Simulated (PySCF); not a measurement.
# [ClFMn(mu-C2O4)MnClF]2-: magnetic exchange, part 2 of 2

PySCF 2.14.0. Atoms count from 0.

## (6) Magnetic exchange (C2Cl2F2Mn2O4 (-4)): B3LYP/def2-SVP in water, other SCF options

What the job is given:

```
{"job": {"kind": "bs", "xc": "B3LYP", "basis": "def2-SVP", "grid": 1, "solvent": "water", "scf": {"max_cycle": 76}}, "charge": -4, "high_spin_multiplicity": 11, "spin_sites": [[[0], 5], [[1], 5]]}
Mn    -2.996600     0.000000    -0.059500
Mn     2.996600     0.000000    -0.059500
C      0.000000     0.775000    -0.059500
C      0.000000    -0.775000    -0.059500
O     -1.115000     1.345000    -0.059500
O     -1.115000    -1.345000    -0.059500
O      1.115000     1.345000    -0.059500
O      1.115000    -1.345000    -0.059500
Cl    -4.333500     0.000000     1.933700
F     -4.094000     0.000000    -1.695600
Cl     4.333500     0.000000     1.933700
F      4.094000     0.000000    -1.695600
```

Level: B3LYP/def2-SVP high-spin and broken-symmetry single points, IEF-PCM water.

The log of the run:

```text
high-spin state, multiplicity 11
final grid: 69216 points
cycle   1  E = -3780.3216788074  dE =  1.623e+01  |g| = 3.900e+00  |ddm| = 2.216e+01
cycle   2  E = -3680.7312639461  dE =  9.959e+01  |g| = 1.044e+01  |ddm| = 2.446e+01
cycle   3  E = -3766.2328084502  dE = -8.550e+01  |g| = 6.576e+00  |ddm| = 1.022e+01
cycle   4  E = -3772.8890914683  dE = -6.656e+00  |g| = 6.338e+00  |ddm| = 4.465e+00
cycle   5  E = -3777.3358773812  dE = -4.447e+00  |g| = 6.030e+00  |ddm| = 2.317e+00
cycle   6  E = -3776.4534636308  dE =  8.824e-01  |g| = 5.993e+00  |ddm| = 1.666e+00
cycle   7  E = -3776.7134817120  dE = -2.600e-01  |g| = 5.974e+00  |ddm| = 4.936e-01
cycle   8  E = -3776.7133002712  dE =  1.814e-04  |g| = 5.974e+00  |ddm| = 7.847e-03
cycle   9  E = -3776.6127273662  dE =  1.006e-01  |g| = 5.981e+00  |ddm| = 2.193e-01
cycle  10  E = -3606.3434218678  dE =  1.703e+02  |g| = 1.150e+01  |ddm| = 1.187e+02
cycle  11  E = -3793.7935721274  dE = -1.875e+02  |g| = 2.996e+00  |ddm| = 1.184e+02
cycle  12  E = -3782.4864983906  dE =  1.131e+01  |g| = 5.821e+00  |ddm| = 9.765e+00
cycle  13  E = -3796.7952955706  dE = -1.431e+01  |g| = 2.278e+00  |ddm| = 2.904e+00
cycle  14  E = -3798.2182974651  dE = -1.423e+00  |g| = 1.254e+00  |ddm| = 1.413e+00
cycle  15  E = -3798.7227070946  dE = -5.044e-01  |g| = 6.798e-01  |ddm| = 1.331e+00
cycle  16  E = -3798.4939724193  dE =  2.287e-01  |g| = 9.272e-01  |ddm| = 1.608e+00
cycle  17  E = -3798.9519111747  dE = -4.579e-01  |g| = 1.653e-01  |ddm| = 2.305e+00
cycle  18  E = -3798.9648632149  dE = -1.295e-02  |g| = 1.184e-01  |ddm| = 5.837e-01
cycle  19  E = -3798.9704904134  dE = -5.627e-03  |g| = 4.678e-02  |ddm| = 2.541e-01
cycle  20  E = -3798.9720428348  dE = -1.552e-03  |g| = 2.171e-02  |ddm| = 2.042e-01
cycle  21  E = -3798.9732992572  dE = -1.256e-03  |g| = 2.386e-02  |ddm| = 3.774e-01
cycle  22  E = -3798.9742885302  dE = -9.893e-04  |g| = 2.651e-02  |ddm| = 2.931e-01
cycle  23  E = -3798.9744077207  dE = -1.192e-04  |g| = 2.712e-02  |ddm| = 3.942e-02
cycle  24  E = -3798.9747863397  dE = -3.786e-04  |g| = 2.811e-02  |ddm| = 1.174e-01
cycle  25  E = -3798.9741258655  dE =  6.605e-04  |g| = 2.144e-02  |ddm| = 2.437e-01
cycle  26  E = -3798.9730923804  dE =  1.033e-03  |g| = 1.453e-02  |ddm| = 3.175e-01
cycle  27  E = -3798.9736841829  dE = -5.918e-04  |g| = 2.206e-02  |ddm| = 2.050e-01
cycle  28  E = -3798.9740652165  dE = -3.810e-04  |g| = 2.362e-02  |ddm| = 1.144e-01
cycle  29  E = -3798.9737283657  dE =  3.369e-04  |g| = 2.763e-02  |ddm| = 6.417e-02
cycle  30  E = -3798.9733632403  dE =  3.651e-04  |g| = 2.644e-02  |ddm| = 1.103e-01
cycle  31  E = -3798.9715429529  dE =  1.820e-03  |g| = 2.819e-02  |ddm| = 5.221e-01
cycle  32  E = -3798.9721435148  dE = -6.006e-04  |g| = 2.670e-02  |ddm| = 1.787e-01
cycle  33  E = -3798.9720967233  dE =  4.679e-05  |g| = 2.916e-02  |ddm| = 2.332e-02
cycle  34  E = -3798.9728084020  dE = -7.117e-04  |g| = 1.179e-02  |ddm| = 1.777e-01
cycle  35  E = -3798.9716186065  dE =  1.190e-03  |g| = 8.641e-03  |ddm| = 4.262e-01
cycle  36  E = -3798.9713915291  dE =  2.271e-04  |g| = 4.449e-03  |ddm| = 1.621e-01
cycle  37  E = -3798.9712207006  dE =  1.708e-04  |g| = 9.796e-03  |ddm| = 2.364e-01
cycle  38  E = -3798.9713424929  dE = -1.218e-04  |g| = 1.124e-02  |ddm| = 1.943e-01
cycle  39  E = -3798.9714151851  dE = -7.269e-05  |g| = 6.134e-03  |ddm| = 2.915e-02
cycle  40  E = -3798.9712685954  dE =  1.466e-04  |g| = 5.341e-03  |ddm| = 1.731e-01
cycle  41  E = -3798.9712793447  dE = -1.075e-05  |g| = 1.268e-03  |ddm| = 3.420e-02
cycle  42  E = -3798.9712748289  dE =  4.516e-06  |g| = 7.599e-04  |ddm| = 3.793e-02
cycle  43  E = -3798.9712756325  dE = -8.036e-07  |g| = 3.558e-04  |ddm| = 1.523e-02
cycle  44  E = -3798.9712760568  dE = -4.243e-07  |g| = 1.695e-04  |ddm| = 4.927e-03
cycle  45  E = -3798.9712769837  dE = -9.270e-07  |g| = 1.610e-04  |ddm| = 1.267e-02
cycle  46  E = -3798.9712784299  dE = -1.446e-06  |g| = 1.060e-04  |ddm| = 2.317e-02
cycle  47  E = -3798.9712796352  dE = -1.205e-06  |g| = 1.099e-04  |ddm| = 2.601e-02
cycle  48  E = -3798.9712804718  dE = -8.365e-07  |g| = 1.950e-04  |ddm| = 3.568e-02
cycle  49  E = -3798.9712805805  dE = -1.088e-07  |g| = 1.354e-04  |ddm| = 1.031e-02
cycle  50  E = -3798.9712805993  dE = -1.880e-08  |g| = 4.170e-05  |ddm| = 1.755e-03
cycle  51  E = -3798.9712806377  dE = -3.837e-08  |g| = 3.665e-05  |ddm| = 5.225e-03
cycle  52  E = -3798.9712806233  dE =  1.436e-08  |g| = 4.350e-05  |ddm| = 3.593e-03
cycle  53  E = -3798.9712806202  dE =  3.180e-09  |g| = 3.423e-05  |ddm| = 8.684e-04
converged SCF energy = -3798.9712806202

broken-symmetry state, M_S = 0, start: spins of the second site flipped
final grid: 69216 points
cycle   1  E = -3798.9495949513  dE = -2.412e-02  |g| = 1.168e-01  |ddm| = 8.974e-01
cycle   2  E = -3798.9037229465  dE =  4.587e-02  |g| = 3.425e-01  |ddm| = 8.987e-01
cycle   3  E = -3798.9683636218  dE = -6.464e-02  |g| = 6.305e-02  |ddm| = 1.169e+00
cycle   4  E = -3798.9740983307  dE = -5.735e-03  |g| = 5.189e-02  |ddm| = 4.566e-01
cycle   5  E = -3798.9771702332  dE = -3.072e-03  |g| = 3.472e-02  |ddm| = 3.496e-01
cycle   6  E = -3798.9795143255  dE = -2.344e-03  |g| = 2.317e-02  |ddm| = 3.561e-01
cycle   7  E = -3798.9797929065  dE = -2.786e-04  |g| = 2.117e-02  |ddm| = 4.429e-02
cycle   8  E = -3798.9819191912  dE = -2.126e-03  |g| = 2.960e-02  |ddm| = 4.306e-01
cycle   9  E = -3798.9816049196  dE =  3.143e-04  |g| = 3.057e-02  |ddm| = 5.709e-02
cycle  10  E = -3798.9854139512  dE = -3.809e-03  |g| = 1.582e-02  |ddm| = 8.248e-01
cycle  11  E = -3798.9855861455  dE = -1.722e-04  |g| = 1.148e-02  |ddm| = 6.712e-02
cycle  12  E = -3798.9857383939  dE = -1.522e-04  |g| = 2.638e-02  |ddm| = 2.073e-01
cycle  13  E = -3798.9860654555  dE = -3.271e-04  |g| = 2.152e-02  |ddm| = 9.198e-02
cycle  14  E = -3798.9865123613  dE = -4.469e-04  |g| = 1.858e-02  |ddm| = 2.408e-01
cycle  15  E = -3798.9868396543  dE = -3.273e-04  |g| = 8.137e-03  |ddm| = 2.595e-01
cycle  16  E = -3798.9868611949  dE = -2.154e-05  |g| = 3.340e-03  |ddm| = 6.275e-02
cycle  17  E = -3798.9868746035  dE = -1.341e-05  |g| = 7.377e-04  |ddm| = 2.213e-02
cycle  18  E = -3798.9868840180  dE = -9.415e-06  |g| = 4.257e-04  |ddm| = 4.168e-02
cycle  19  E = -3798.9868857733  dE = -1.755e-06  |g| = 2.645e-04  |ddm| = 1.457e-02
cycle  20  E = -3798.9868861767  dE = -4.035e-07  |g| = 2.774e-04  |ddm| = 5.477e-03
cycle  21  E = -3798.9868866069  dE = -4.301e-07  |g| = 1.809e-04  |ddm| = 8.600e-03
cycle  22  E = -3798.9868867095  dE = -1.027e-07  |g| = 7.745e-05  |ddm| = 3.012e-03
cycle  23  E = -3798.9868867610  dE = -5.145e-08  |g| = 5.709e-05  |ddm| = 3.173e-03
cycle  24  E = -3798.9868867839  dE = -2.297e-08  |g| = 3.530e-05  |ddm| = 1.859e-03
cycle  25  E = -3798.9868867926  dE = -8.662e-09  |g| = 3.924e-05  |ddm| = 7.779e-04
converged SCF energy = -3798.9868867926

<S^2> high spin = 30.7975, broken symmetry = 5.3610
E(HS) - E(BS) = 3425.16 cm-1
J_noodleman = -137.01 cm-1
J_unprojected = -114.17 cm-1
J_yamaguchi = -134.66 cm-1
```

Wall time 4.7 min (1 thread of Arm Neoverse N1, shared host).

Diagnosis: the input is at fault (wrong charge), so its values are no properties of the molecule.

## (7) Spin gaps side by side

J for H = −2J S1·S2; the gap is low spin less high spin (projected; unprojected where the broken-symmetry state collapsed; or NEVPT2):

| step | level | geometry | J (cm⁻¹) | gap (kcal/mol) | time |
| --- | --- | --- | --- | --- | --- |
| 2 | PBE0/def2-SVP in water | one | -1 | -0.1 | 2.1 min |
| 4 | B3LYP/def2-SVP in water | one | -1 | -0.1 | 77 s |
| 5 | MN15/def2-SVP, X2C in water, grid 2 | one | -1 | -0.1 | 3.6 min |

## (8) Outcome

The summary covers parts 1 to 2.

```
                                                      quantity                                                             value
                J (Yamaguchi) (step 2, PBE0/def2-SVP in water)                                                           -1 cm⁻¹
low less high spin, projected (step 2, PBE0/def2-SVP in water)                                                     -0.1 kcal/mol
                                                             J  -1 (B3LYP/def2-SVP in water) to -1 cm⁻¹ (PBE0/def2-SVP in water)
                                                          runs                                0 failed, 1 ended on unsound input
```

In words: Step 3 is set aside for J and the spin gap: the CI did not converge. The levels with a meaningful J give a negligible coupling, from -1 to -1 cm⁻¹.
